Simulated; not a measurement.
# C₂H₆OSe, SMILES CC(O)[SeH]: an atomisation energy

Program: the DFT code, driven from Python.

Interactive session:
```pycon
>>> from collections import Counter
>>> import dft as az
>>> def energy(molecule, charge=0, unpaired=0):
...     calc = molecule.calculation().basis(gaussian="def2-SVPD").functional("pbe0")
...     if charge:
...         calc = calc.charge(charge)
...     if unpaired:
...         calc = calc.spin("collinear", total=unpaired)
...     report = calc.run(threads=1, pin="off").report
...     if report["published_state_doubts"]:
...         print("  doubts:", report["published_state_doubts"])
...     return report["free_energy_ev"]
...
>>> GEOMETRY = """
... C    -0.79890    0.54420   -0.10990
... C     0.10470   -0.59590    0.01170
... O     0.82420   -0.47960    1.17870
... Se    1.40030   -0.62860   -1.51230
... H    -1.41870    0.50050   -1.08690
... H    -1.56470    0.60980    0.72490
... H    -0.25510    1.54720   -0.11560
... H    -0.43430   -1.52590    0.00550
... H     0.25730   -0.72050    1.98020
... H     1.96830    0.69760   -1.07340
... """
>>> geometry = az.Crystal.molecule()
>>> for line in GEOMETRY.strip().splitlines():
...     symbol, *xyz = line.split()
...     geometry = geometry.atom(symbol, [float(v) for v in xyz])
...
>>> # unpaired electrons of the ground-state atoms
>>> unpaired = {"C": 2, "O": 2, "Se": 2, "H": 1}
>>> counts = Counter(site.symbol for site in geometry.cartesian_sites)
>>> atom_energy = {s: energy(az.Crystal.molecule().atom(s, (0, 0, 0)), 0, unpaired[s]) for s in counts}
>>> whole = energy(geometry, 0, 0)
>>> for s, e in atom_energy.items():
...     print(f"{s:2s} x{counts[s]}  {e:14.5f} eV")
...
C  x2     -1027.54175 eV
O  x1     -2039.00188 eV
Se x1    -65332.19218 eV
H  x6       -13.61361 eV
>>> print(f"C2H6OSe: {whole:.5f} eV")
C2H6OSe: -69544.76280 eV
>>> split = sum(counts[s] * e for s, e in atom_energy.items()) - whole
>>> print(f"atomisation energy (no zero-point term): {23.060548 * split:.1f} kcal/mol, {split / sum(counts.values()):.3f} eV an atom")
atomisation energy (no zero-point term): 848.7 kcal/mol, 3.680 eV an atom
```

848.7 kcal/mol from the electronic energies, without the zero-point term.

Reading the output:
- Total energies depend on the basis set; only differences at equal settings carry meaning.
- The geometry is a force-field or estimated start, not a minimum of this method, and the basis set is short of its limit. All parts are taken at fixed geometry, without zero-point energy.
- The spin-orbit lowering of heavy atoms is left out.
- It ran for 5.8 s on 1 thread of Arm Neoverse V2 (shared host), peak memory 0.37 GiB.
